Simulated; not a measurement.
# ZnCl2: the cost of one run

Method: DFT PBE, scalar-relativistic, plane waves, PAW.

3 further runs of the same task are left out: 2 that didn't finish, 1 set aside as unsound or not needed.

### 1 The structure to begin with

The structure is tetragonal, space group P4/mmm (No. 123). Conventional cell: a = 3.731 Å, b = 3.731 Å, c = 4.617 Å, α = 90.00°, β = 90.00°, γ = 90.00°. Around Zn (site symmetry 4/mmm) lie 6 Cl at 2.31 to 2.64 Å. Around Cl (site symmetry 4/mmm) lie 2 Zn at 2.31 Å. Cl (site symmetry 4/mmm) is surrounded by 4 Zn at 2.64 Å.

Coordinates:

```
CELL_PARAMETERS angstrom
3.73066 0.00000 0.00000
0.00000 3.73066 0.00000
0.00000 0.00000 4.61707
ATOMIC_POSITIONS crystal
Zn 0.00000 0.00000 0.00000
Cl 0.00000 0.00000 0.50000
Cl 0.50000 0.50000 0.00000
```

It is the end of an earlier relaxation with the same method, from a generated guess; it needn't be the stable form of this composition. At a tolerance of 0.02 Å it has space group P4/mmm (No. 123); it has 21.42 Å³/atom, an uncorrected energy of -0.90 eV/atom over the elements.

### 2 Static run: bands, density of states and charges

Contents of input.yaml:

```yaml
crystal:
  lattice:
    - [3.7306568945, 0.0, 0.0]
    - [0.0, 3.7306568945, 0.0]
    - [0.0, 0.0, 4.6170711419]
  atoms:
    - { symbol: Zn, position: [0.0, 0.0, 0.0] }
    - { symbol: Cl, position: [0.0, 0.0, 0.5] }
    - { symbol: Cl, position: [0.5, 0.5, 0.0] }
basis:
  ecutwfc: 420
kpoints:
  mp_grid: { grid: [8, 8, 6] }
  band_path:
    path:
      - [[0.0, 0.0, 0.0], [0.0, 0.5, 0.0], [0.5, 0.5, 0.0], [0.0, 0.0, 0.0], [0.0, 0.0, 0.5], [0.0, 0.5, 0.5], [0.5, 0.5, 0.5], [0.0, 0.0, 0.5]]
      - [[0.0, 0.5, 0.0], [0.0, 0.5, 0.5]]
      - [[0.5, 0.5, 0.0], [0.5, 0.5, 0.5]]
    npoints: 14
hamiltonian:
  xc: pbe
scf:
  occupations: { method: gaussian, width: 0.02 }
  n_extra_bands: 7
output:
  forces: true
  stress: true
  eigenvalues: true
  populations: true
  dos: { projected: true, de: 0.02, nscf_kmesh: { grid: [12, 12, 9] } }
  bader: true
  write_density: true
  write_potential: true
  elf: true
  volumetric_format: npy
```

Command:

```console
$ dft run input.yaml --threads 1 --pin off --max-ram 2048MiB --backend cpu --events-out ev --progress --plain --runs-dir out
```

**Question.** How long does this run take on 1 thread of Intel Xeon Platinum 8259CL at 2.50GHz (Skylake/Cascade Lake), shared host, and how much memory does it need?

About 42 s, with a peak of 0.44 GiB.
